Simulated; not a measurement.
# CoWN: the cost of one run

Method: DFT PBE, scalar-relativistic, plane waves, PAW.

## (1) The starting structure

The structure is hexagonal, space group P6_3/mmc (No. 194). The conventional cell has a = 3.187 Å, b = 3.187 Å, c = 7.901 Å, α = 90.00°, β = 90.00°, γ = 120.00°. Co (site symmetry -3m) has 6 W at 2.70 Å and 6 N at 2.70 Å in its first shell of neighbours. W (site symmetry -6m2) has 3 N at 1.84 Å in its first shell of neighbours. N (site symmetry -6m2) is surrounded by 3 W at 1.84 Å and 6 Co at 2.70 Å.

As a file:

```
CELL_PARAMETERS angstrom
3.18683 0.00000 0.00000
-1.59341 2.75987 0.00000
0.00000 0.00000 7.90084
ATOMIC_POSITIONS crystal
Co 0.00000 0.00000 0.00000
Co 0.00000 0.00000 0.50000
W 0.33333 0.66667 0.75000
W 0.66667 0.33333 0.25000
N 0.33333 0.66667 0.25000
N 0.66667 0.33333 0.75000
```

(A quick probe on a coarse mesh, which set the mesh and smearing, is not shown.)

## (3) Coarse relaxation

Input file input.yaml:

```yaml
crystal:
  lattice:
    - [3.1868270449, 0.0, 0.0]
    - [-1.5934135225, 2.7598731784, 0.0]
    - [0.0, 0.0, 7.9008409739]
  atoms:
    - { symbol: Co, position: [0.0, 0.0, 0.0], spin: 1.07 }
    - { symbol: Co, position: [0.0, 0.0, 0.5], spin: 1.07 }
    - { symbol: W, position: [0.3333333333, 0.6666666667, 0.75] }
    - { symbol: W, position: [0.6666666667, 0.3333333333, 0.25] }
    - { symbol: "N", position: [0.3333333333, 0.6666666667, 0.25] }
    - { symbol: "N", position: [0.6666666667, 0.3333333333, 0.75] }
basis:
  ecutwfc: 420
kpoints:
  mp_grid: { grid: [6, 6, 2] }
hamiltonian:
  xc: pbe
scf:
  occupations: { method: gaussian, width: 0.1 }
  lower_state_search: "off"
output:
  forces: true
  stress: true
  eigenvalues: true
  populations: true
magnetization:
  spin_polarized: true
relax:
  adjacent_minimum: "off"
  f_tol: 0.04
  max_steps: 70
  cell: { stress_tol: 0.4 }
```

Launch:

```
$ dft run input.yaml --threads 1 --pin off --max-ram 2560MiB --backend cpu --events-out ev --progress --plain --runs-dir out
```

What time and memory should one allow on 1 thread of Arm Neoverse V2, shared host?

About 44 s, with a peak of 0.41 GiB.
